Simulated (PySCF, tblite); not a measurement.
**C2H9FGe2Se: geometry, infrared bands and NMR shifts**

Wanted: the infrared bands and NMR shifts of C2H9FGe2Se (`C[C@@H]([GeH2][F])[GeH2][SeH]`), by calculation.

Computed with tblite 0.8.0 and PySCF 2.14.0, with density-fitted response routines of our own, on a single molecule in the gas phase. Atoms count from 0, in the outputs and in this text.

### Step 1. The molecule as given

15 atoms, charge 0, multiplicity 1; geometry from: force field or distance geometry start.

Bonds of the start (Å): C0–C1 1.53, C1–Ge2 1.94, Ge2–F3 1.76, C1–Ge4 1.95, Ge4–Se5 2.35, C0–H6 1.12, C0–H7 1.10, C0–H8 1.11, C1–H9 1.11, Ge2–H10 1.55, Ge2–H11 1.54, Ge4–H12 1.55, Ge4–H13 1.55, Se5–H14 1.54.

### Step 2. Geometry optimisation with GFN2-xTB

The job: settings as JSON, then the geometry in Å.

```
{"job": {"kind": "relax", "xc": "GFN2-xTB", "basis": "xTB"}, "charge": 0, "multiplicity": 1}
C     -0.579000    -0.917800     1.332700
C     -0.616700    -0.463700    -0.133000
Ge    -0.962500     1.440800    -0.238600
F     -2.579900     1.783900     0.373300
Ge     1.091000    -0.865700    -0.980100
Se     2.857500     0.215700     0.129900
H     -1.570600    -0.710200     1.804300
H     -0.381200    -2.001100     1.396900
H      0.206500    -0.375000     1.896900
H     -1.419100    -1.014500    -0.657700
H     -0.892800     1.889900    -1.725300
H      0.070700     2.219500     0.597300
H      1.040100    -0.382700    -2.450400
H      1.333600    -2.396000    -0.958000
H      2.397800     1.585000    -0.410000
```

The run is started by

```console
> OMP_NUM_THREADS=1 python probes_run.py task.json out
```

One launch serves the whole session: the jobs run in the order shown.

The log of the run:

```text
step      E/eV     max force
  0    -562.64523    1.150
  1    -562.73330    0.856
  2    -562.79752    0.405
  3    -562.80794    0.304
  4    -562.83670    0.417
  5    -562.84620    0.376
  6    -562.86024    0.221
  7    -562.86490    0.202
  8    -562.86918    0.169
  9    -562.87284    0.196
 10    -562.87696    0.212
 11    -562.87998    0.150
 12    -562.88251    0.133
 13    -562.88522    0.164
 14    -562.88799    0.136
 15    -562.89012    0.108
 16    -562.89168    0.090
 17    -562.89312    0.095
 18    -562.89464    0.100
 19    -562.89610    0.104
 20    -562.89739    0.089
 21    -562.89880    0.098
 22    -562.90079    0.129
 23    -562.90346    0.130
 24    -562.90595    0.099
 25    -562.90731    0.072
 26    -562.90798    0.064
 27    -562.90851    0.053
 28    -562.90900    0.064
 29    -562.90941    0.052
 30    -562.90969    0.037
 31    -562.90987    0.037
 32    -562.91003    0.030
 33    -562.91019    0.032
 34    -562.91031    0.025
 35    -562.91040    0.023
 36    -562.91045    0.018
 37    -562.91051    0.023
 38    -562.91057    0.025
 39    -562.91065    0.025
 40    -562.91072    0.026
 41    -562.91079    0.021
 42    -562.91086    0.020
 43    -562.91095    0.028
 44    -562.91105    0.035
 45    -562.91113    0.031
 46    -562.91119    0.020
 47    -562.91126    0.028
 48    -562.91134    0.029
 49    -562.91142    0.029
 50    -562.91147    0.020
 51    -562.91150    0.012
 52    -562.91152    0.012
 53    -562.91154    0.013
 54    -562.91156    0.012
 55    -562.91157    0.009
```

Relaxation path: (not every step is listed)

```csv
step,energy from step 0 (eV),largest force (eV/Å)
0,0.0000,1.1497
1,-0.0881,0.8563
2,-0.1523,0.4046
3,-0.1627,0.3044
4,-0.1915,0.4172
5,-0.2010,0.3757
6,-0.2150,0.2208
7,-0.2197,0.2022
8,-0.2240,0.1688
12,-0.2373,0.1326
16,-0.2464,0.0898
20,-0.2522,0.0895
24,-0.2607,0.0992
28,-0.2638,0.0636
32,-0.2648,0.0303
36,-0.2652,0.0178
40,-0.2655,0.0260
44,-0.2658,0.0353
48,-0.2661,0.0289
50,-0.2662,0.0201
51,-0.2663,0.0116
52,-0.2663,0.0119
53,-0.2663,0.0135
54,-0.2663,0.0120
55,-0.2663,0.0090
```

Close pairs (by a distance rule), those that changed most:

```csv
bond,before (Å),after (Å),change (Å)
Se5–H14,1.542,1.441,-0.101
C1–Ge4,1.948,1.995,+0.046
Ge2–H10,1.555,1.508,-0.046
C1–Ge2,1.939,1.977,+0.039
Ge4–H13,1.550,1.514,-0.035
Ge2–H11,1.540,1.507,-0.033
Ge4–H12,1.548,1.519,-0.030
C0–H6,1.117,1.091,-0.027
```

The end geometry stands in the next job.

### Step 3. Harmonic vibrations with GFN2-xTB

The job: settings as JSON, then the geometry in Å.

```
{"job": {"kind": "ir", "xc": "GFN2-xTB", "basis": "xTB"}, "charge": 0, "multiplicity": 1}
C     -0.583759    -0.895480     1.329678
C     -0.582754    -0.431057    -0.120940
Ge    -0.981453     1.501009    -0.254472
F     -2.628018     1.660523     0.331356
Ge     1.137098    -0.897700    -1.017066
Se     2.994765     0.093212    -0.029796
H     -1.538533    -0.669057     1.805876
H     -0.412284    -1.971798     1.391306
H      0.203675    -0.394395     1.895580
H     -1.366006    -0.951117    -0.678762
H     -1.082824     2.085193    -1.641260
H     -0.225117     2.394858     0.693978
H      1.106351    -0.567182    -2.499250
H      1.378419    -2.387722    -0.895864
H      2.576026     1.438703    -0.332275
```

The log of the run:

```text
mode    cm-1     km/mol
  1      18.8      1.59
  2      34.9      5.75
  3      67.0      0.58
  4      93.5     15.55
  5     104.6      2.66
  6     144.2      7.56
  7     200.3      0.68
  8     214.7      3.48
  9     258.8      4.17
 10     264.1     12.09
 11     370.3     17.75
 12     431.1     75.74
 13     474.3    163.57
 14     494.4     58.91
 15     544.7     29.51
 16     583.9     23.47
 17     615.6    144.03
 18     641.3    147.36
 19     669.3    263.14
 20     690.9    156.62
 21     770.9    281.84
 22     809.6    182.59
 23     968.3     20.02
 24    1014.5     12.91
 25    1060.0     16.88
 26    1095.5     11.15
 27    1229.8     11.35
 28    1414.9      6.66
 29    1484.0      4.19
 30    1487.4      6.53
 31    1834.6    277.53
 32    1892.9    146.97
 33    1924.7    397.80
 34    1965.7    564.82
 35    2036.7    444.10
 36    2911.4     27.49
 37    2976.7     33.76
 38    2982.7     31.75
 39    2994.9     12.84
```

Which atoms move in the most intense modes:

```csv
cm⁻¹,km/mol,atoms
474,163.6,"F3 74 %, Ge2 20 %"
669,263.1,"H11 42 %, H10 40 %"
771,281.8,"H10 46 %, H11 44 %"
810,182.6,"H13 49 %, H12 44 %"
1835,277.5,"H12 74 %, H13 25 %"
1925,397.8,"H13 71 %, H12 24 %"
1966,564.8,"H11 55 %, H10 41 %"
2037,444.1,H14 98 %
```

### Step 4. Shielding tensors: PBE0/pcSseg-1

Settings changed since step 3:

```diff
@@ -1,2 +1,2 @@
-{"job": {"kind": "ir", "xc": "GFN2-xTB", "basis": "xTB"}, "charge": 0, "multiplicity": 1}
+{"job": {"kind": "nmr", "xc": "PBE0", "basis": "pcSseg-1"}, "charge": 0, "multiplicity": 1}
 C     -0.583759    -0.895480     1.329678
```

Method: GIAO PBE0/pcSseg-1 NMR shielding, non-relativistic, gas phase.

The log of the run:

```text
coarse grid: 60072 points
cycle   1  E = -6735.1995449155  dE = -1.998e+00  |g| = 1.507e+00  |ddm| = 3.753e+00
cycle   2  E = -6734.9959832203  dE =  2.036e-01  |g| = 1.762e+00  |ddm| = 1.719e+00
cycle   3  E = -6735.3536735031  dE = -3.577e-01  |g| = 3.588e-01  |ddm| = 1.261e+00
cycle   4  E = -6735.3716626467  dE = -1.799e-02  |g| = 9.762e-02  |ddm| = 2.345e-01
cycle   5  E = -6735.3726123202  dE = -9.497e-04  |g| = 2.098e-02  |ddm| = 6.382e-02
cycle   6  E = -6735.3726796658  dE = -6.735e-05  |g| = 6.152e-03  |ddm| = 2.067e-02
cycle   7  E = -6735.3726877332  dE = -8.067e-06  |g| = 1.924e-03  |ddm| = 6.907e-03
final grid: 121520 points
cycle   8  E = -6735.3725938766  dE =  8.799e-07  |g| = 2.672e-03  |ddm| = 4.395e-03
cycle   9  E = -6735.3725915207  dE =  2.356e-06  |g| = 3.983e-03  |ddm| = 6.249e-03
cycle  10  E = -6735.3725956109  dE = -4.090e-06  |g| = 2.182e-04  |ddm| = 3.897e-03
cycle  11  E = -6735.3725956183  dE = -7.376e-09  |g| = 3.927e-05  |ddm| = 1.754e-04
cycle  12  E = -6735.3725956185  dE = -2.019e-10  |g| = 8.699e-06  |ddm| = 2.660e-05
converged SCF energy = -6735.3725956185

GIAO shielding tensors (ppm)
atom      isotropic    diamagn.    paramagn.     s11        s22        s33       span
  0 C      174.058     246.509     -72.451    163.234    170.601    188.338     25.104
  1 C      165.472     254.816     -89.344    149.659    167.254    179.504     29.845
  2 Ge    1283.022    2755.195   -1472.174   1126.267   1277.722   1445.075    318.808
  3 F      432.090     475.054     -42.965    390.062    437.313    468.895     78.833
  4 Ge    1419.155    2754.922   -1335.767   1246.253   1450.030   1561.183    314.929
  5 Se    2282.394    3000.030    -717.636   2016.946   2128.931   2701.306    684.360
  6 H       29.600      29.521       0.079     23.171     28.164     37.465     14.295
  7 H       30.225      29.711       0.514     24.668     27.827     38.179     13.511
  8 H       29.813      30.423      -0.610     24.824     29.842     34.772      9.947
  9 H       30.228      32.415      -2.186     26.148     27.398     37.138     10.990
 10 H       26.102      28.670      -2.568     18.599     22.672     37.035     18.436
 11 H       26.237      29.078      -2.840     18.738     24.090     35.883     17.144
 12 H       26.487      28.700      -2.213     19.049     21.760     38.651     19.602
 13 H       27.058      28.706      -1.649     19.921     22.098     39.153     19.232
 14 H       32.197      30.687       1.510     20.695     28.241     47.655     26.960
```

Wall time 88 s (1 thread of Intel Xeon at 2.70GHz, shared host); peak memory 0.97 GiB.

Shifts follow as δ = σ(reference) − σ, with reference shieldings (ppm) from runs at the same level and on the same kind of geometry: 1H TMS 31.72, 13C TMS 186.9, 19F CFCl3 170.9, 77Se Me2Se 1758, 73Ge GeMe4 1331. The references are single molecules in the gas phase, so shifts against H2O, NH3, PH3, H3PO4 or CFCl3 are not on the usual liquid scales and can be off by tens of ppm. Atoms listed in one row are averaged.

```csv
atoms,environment,σ (ppm),δ (ppm)
C1,sp3 CH bonded to 2 Ge,165.5,21.5
C0,methyl carbon,174.1,12.9
H10,"hydrogen on a germanium bonded to C, F",26.10,5.61
H11,"hydrogen on a germanium bonded to C, F",26.24,5.48
H12,"hydrogen on a germanium bonded to C, Se",26.49,5.23
H13,"hydrogen on a germanium bonded to C, Se",27.06,4.66
"H6, H7, H8",hydrogen on a methyl carbon,29.88,1.84
H9,hydrogen on an sp3 CH bonded to 2 Ge,30.23,1.49
H14,hydrogen on a selenium bonded to Ge,32.20,-0.48
Ge2,"germanium bonded to C, F, 2 H",1283,48
Ge4,"germanium bonded to C, Se, 2 H",1419,-88
F3,fluorine bonded to Ge,432.1,-261.1
Se5,"selenium bonded to Ge, H",2282,-524
```

Charges from the same density, by scheme (e):

```csv
atoms,Mulliken,IAO,Hirshfeld,ESP fit
C0,-0.21,-0.41,-0.12,-0.23
C1,-0.84,-0.57,-0.17,-0.19
Ge2,0.78,0.93,0.43,0.58
F3,-0.51,-0.55,-0.27,-0.37
Ge4,0.42,0.50,0.29,0.06
Se5,-0.35,-0.20,-0.09,-0.21
```

Mayer bond orders: C0–C1 0.99, C1–Ge2 0.87, Ge2–F3 0.78, C1–Ge4 0.87, Ge4–Se5 1.00.

### Step 5. Results

```
                                                              quantity                                          value
                             strongest single infrared mode (GFN2-xTB)                          1966 cm⁻¹, 565 km/mol
                                          zero-point energy (GFN2-xTB)                                  56.9 kcal/mol
                                13C shifts against TMS (PBE0/pcSseg-1)                                 21.5, 12.9 ppm
1H shifts against TMS (PBE0/pcSseg-1, means over atoms taken as alike)  5.61, 5.48, 5.23, 4.66, 1.84, 1.49, -0.48 ppm
                             73Ge shifts against GeMe4 (PBE0/pcSseg-1)                                    48, -88 ppm
                              19F shifts against CFCl3 (PBE0/pcSseg-1)                                     -261.1 ppm
                             77Se shifts against Me2Se (PBE0/pcSseg-1)                                       -524 ppm
```

The optimisation took 55 steps and gained 0.266 eV; among the close pairs (by a distance rule), Se5–H14 changed most, from 1.542 to 1.441 Å. All 39 modes are real, so the xTB geometry is a minimum. The strongest single mode, at 1966 cm⁻¹, moves mainly H11 and H10. Unscaled tight-binding wavenumbers are off by several per cent, some by more. Its intensities can rank the bands wrongly. At PBE0/pcSseg-1: The widest tensor belongs to Se5: span 684 ppm, with a paramagnetic part of -718 ppm. Spin-orbit coupling is left out, which matters for shieldings and couplings at and beside the heavy atoms.
